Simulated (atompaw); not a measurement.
**Pseudopotential generation for copper: PAW (atompaw), PBE**

Task: generate the file, and judge it by its logarithmic derivatives, its ghosts and its cutoff.

Method: atompaw 4.2.0.5, PBE, scalar-relativistic.

**1. Starting point**

The settings as typed:

| Item | Value |
| --- | --- |
| element | copper (Cu, Z = 29) |
| type | PAW |
| frozen core | [Ne] 3s2 |
| valence charge | 17 |
| reference configuration | 3p6 3d10 4s1 4p0 |
| partial waves | 4s (bound): rc 2.30 bohr; 4s channel at 3.65 Ry: rc 2.30 bohr; 3p (bound): rc 1.00 bohr; 4p (bound, empty): rc 2.30 bohr; 3d (bound): rc 1.75 bohr; 3d channel at 0.1 Ry: rc 1.75 bohr |
| local potential | troulliermartins scheme with l = 3 at -0.5 Ry, radius 2.10 bohr |
| core correction | smooth core density matched at 2.00 bohr |
| augmentation charge | sinc compensation charge, radius 1.80 bohr; PAW radius 2.30 bohr; waves and projectors: custom polynom2 7 10 vanderbiltortho |

**2. Generation**

Input file Cu.input:

```
Cu 29
GGA-PBE scalarrelativistic loggrid 1500 logderivrange -7 5 301
4 4 3 0 0 0
4 0 1
4 1 0
0 0 0
c
c
c
v
c
v
v
v
2
2.30 1.80 2.10 2.00
y
3.65
n
n
y
0.1
n
custom polynom2 7 10 vanderbiltortho sinc
3 -0.5 troulliermartins
2.30
2.30
1.00
2.30
1.75
1.75
PWSCFOUT
UPFDX 0.0125d0 UPFXMIN -7.d0 UPFZMESH 29.d0
END
```

On the command line:

```bash
$ atompaw < Cu.input > Cu.log
```

The output, the file Cu (summary file):

```text
 Completed calculations for Cu (AE)

 Exchange-correlation type: GGA, Perdew-Burke-Ernzerhof

 Radial integration grid is logarithmic 
 r0 =   2.8831811E-04 h =   8.3612251E-03   n =      1500 rmax =   8.0000000E+01

 Scalar relativistic calculation

 AEatom converged in  38 iterations
   nz     =  29.00
   delta  =       7.356348099159E-17

 All Electron Orbital energies:         
  n  l      occupancy      energy
  1  0      2.0000000E+00 -6.5054903E+02
  2  0      2.0000000E+00 -7.8090464E+01
  3  0      2.0000000E+00 -8.4306053E+00
  4  0      1.0000000E+00 -3.3883346E-01
  2  1      6.0000000E+00 -6.7396579E+01
  3  1      6.0000000E+00 -5.3024977E+00
  4  1      0.0000000E+00 -5.1232740E-02
  3  2      1.0000000E+01 -3.7034877E-01

 Total energy
   Total                    :    -3309.69835494030622

 ---
 Completed calculations for Cu (SC)

 Exchange-correlation type: GGA, Perdew-Burke-Ernzerhof

 Radial integration grid is logarithmic 
 r0 =   2.8831811E-04 h =   8.3612251E-03   n =      1500 rmax =   8.0000000E+01

 Scalar relativistic calculation

 SCatom converged in   1 iterations
   nz     =  29.00
   delta  =       6.757446257947E-17

 Valence Electron Orbital energies:         
  n  l      occupancy      energy
   4  0      1.0000000E+00 -3.3883346E-01
   3  1      6.0000000E+00 -5.3024977E+00
   4  1      0.0000000E+00 -5.1232740E-02
   3  2      1.0000000E+01 -3.7034877E-01

 Total energy
   Total                    :    -3309.69835494189465
   Valence                  :     -397.95415698385773

 PAW parameters: 
       lmax =            2
         rc =    2.3088416256513757     
        irc =         1076
   rc_shape =    1.8116465797100556     
    rc_vloc =    2.1059368596544217     
    rc_core =    2.0028797864402481     
   Vloc: Norm-conserving Troullier-Martins with l= 3;e=  -5.0000E-01
   Projector type: improved polynomial pseudization + Vanderbilt ortho.
   Sinc^2 compensation charge shape zeroed at   1.8116E+00

 Number of basis functions     6
 No.   n  nodes  l      Energy         Cp coeff         Occ
  1    4    3    0   -0.3388335E+00  0.2658776E+02  0.1000000E+01
  2  999    4    0    0.3650000E+01  0.5675050E+00  0.0000000E+00
  3    3    1    1   -0.5302498E+01 -0.4280430E+00  0.6000000E+01
  4    4    2    1   -0.5123274E-01  0.2266373E+02  0.0000000E+00
  5    3    0    2   -0.3703488E+00 -0.1223807E+03  0.1000000E+02
  6  999    1    2    0.1000000E+00 -0.3883043E+02  0.0000000E+00

 Eigenvalues of overlap operator (in the basis of projectors):
    1        2.05552457E-02
    2        1.19220249E+00
    3        2.88482642E+00
    4        2.95268971E+01
    5        7.08818736E+02
    6        6.49686383E+03

 Orbital leakage outside PAW augmentation regions
   orb  is_core?  %out_of_sphere
   1 0    T           0.00
   2 0    T          -0.00
   3 0    T           0.01
   4 0    F          65.29
   2 1    T          -0.00
   3 1    F           0.07
   4 1    F          91.75
   3 2    F           5.63

 Summary of PAW energies
   Total valence energy     :   -397.95840158879179
   Smooth energy            :     31.63284367720069
   One center               :   -429.59124526599248
   Smooth kinetic           :     38.15860533864090
   Vloc energy              :     -4.07126151408943
   Smooth exch-corr         :     -7.67548708230186
   One-center xc            :   -127.39174707810656
```

Wall time 4.8 s (1 thread of Intel Xeon 6975P-C, shared host).

Partial waves on a coarse radial grid (AE all-electron, PS pseudo):

```csv
r (bohr),3p AE,3p PS,4s AE,4s PS
0.088,-0.5799,0.0349,0.0586,0.0296
0.177,-0.5161,0.1166,0.1472,0.0595
0.265,0.0342,0.2053,0.0283,0.0894
0.354,0.5995,0.3057,-0.1238,0.1197
0.442,0.9870,0.4485,-0.2215,0.1501
0.531,1.1895,0.6259,-0.2525,0.1811
0.619,1.2447,0.7561,-0.2289,0.2120
0.708,1.2054,0.7992,-0.1690,0.2436
0.796,1.1137,0.8353,-0.0904,0.2751
0.885,0.9962,0.9104,-0.0028,0.3070
0.973,0.8736,0.8727,0.0842,0.3384
1.062,0.7533,0.7533,0.1681,0.3699
1.150,0.6435,0.6435,0.2444,0.4006
1.238,0.5454,0.5454,0.3130,0.4303
1.327,0.4584,0.4584,0.3741,0.4593
1.415,0.3842,0.3842,0.4264,0.4864
1.504,0.3202,0.3202,0.4715,0.5120
1.592,0.2665,0.2665,0.5088,0.5352
1.681,0.2209,0.2209,0.5401,0.5561
1.769,0.1831,0.1831,0.5649,0.5741
1.858,0.1512,0.1512,0.5847,0.5894
1.946,0.1249,0.1249,0.5994,0.6015
2.035,0.1029,0.1029,0.6100,0.6107
2.123,0.0848,0.0848,0.6167,0.6169
2.212,0.0697,0.0697,0.6201,0.6201
2.300,0.0574,0.0574,0.6206,0.6206
```

**3. Scattering by logarithmic derivatives**

Taken from the files of the generation run. The phase is arctan(r·u′/u) with u = r·R, unwrapped, with energies in Ry. A pole is an energy at which the radial function vanishes at the test radius. The pseudo phase is shifted by a multiple of π to meet the all-electron one at the reference energy. Levels narrower than the energy grid can be missing from the poles. The last column is the largest difference on the grid between −1 and +1 Ry.

```tsv
channel	radius (bohr)	reference (Ry)	poles AE	poles PS	window around the reference with phases within 0.05 rad (Ry)	largest difference near zero (rad)
s	2.31	-0.34	2.14	2.14	the whole range	0.000
p	2.31	-0.05	-5.30, 3.36	-5.30, 3.37	the whole range	0.000
d	2.31	-0.37	-0.20	-0.20	below 2.0	0.001
```

Phases (rad) along the scan:

```csv
E (Ry),d AE,d PS,p AE,p PS
-7.00,1.412,1.412,1.400,1.400
-6.52,1.406,1.407,1.392,1.392
-6.04,1.400,1.401,1.382,1.382
-5.56,1.394,1.394,1.360,1.359
-5.08,1.386,1.387,-1.747,-1.747
-4.60,1.377,1.378,-1.773,-1.773
-4.12,1.367,1.368,-1.789,-1.789
-3.64,1.355,1.356,-1.805,-1.805
-3.16,1.341,1.342,-1.825,-1.825
-2.68,1.323,1.324,-1.849,-1.849
-2.20,1.299,1.300,-1.880,-1.880
-1.72,1.265,1.266,-1.923,-1.923
-1.24,1.206,1.207,-1.986,-1.986
-0.76,1.029,1.029,-2.089,-2.089
-0.28,-1.430,-1.430,-2.281,-2.281
0.20,-1.818,-1.818,-2.715,-2.715
0.68,-1.948,-1.948,-3.545,-3.546
1.16,-2.101,-2.098,-4.152,-4.152
1.64,-2.378,-2.363,-4.416,-4.416
2.12,-2.990,-2.924,-4.549,-4.549
2.60,-3.811,-3.715,-4.629,-4.629
3.08,-4.245,-4.175,-4.686,-4.685
3.56,-4.442,-4.388,-4.730,-4.729
4.04,-4.551,-4.503,-4.769,-4.766
4.52,-4.620,-4.574,-4.806,-4.802
5.00,-4.671,-4.623,-4.845,-4.838
```

**4. Plane-wave convergence, by spherical Bessel functions**

A separate test, outside the generator: the pseudo-atom's Hamiltonian at the reference potential is diagonalised in spherical Bessel functions j_l(qr) that vanish at 20 bohr, with q² up to the cutoff.

Even at 400 Ry an occupied level stays 45 mRy from its reference, so no cutoffs are read. The ghost test is not conclusive.

**5. What came out**

| quantity | value |
| --- | --- |
| cutoffs | not determined |
| bound ghosts | not determined |
| largest phase difference near zero energy, channels read | 0.001 rad |
| lowest eigenvalue of the overlap (Bessel basis) | 0.073 (s) |
| share of valence orbitals outside the PAW sphere | 4s 65 %, 3p 0 %, 4p 92 %, 3d 6 % |
| UPF file | written |

Even at 400 Ry an occupied level stays 45 mRy from its reference, so no cutoffs are read. Ghosts could not be judged. Near zero energy the phases of the channels with partial waves agree within 0.001 rad. These are tests on the free atom; a crystal test is still owed.
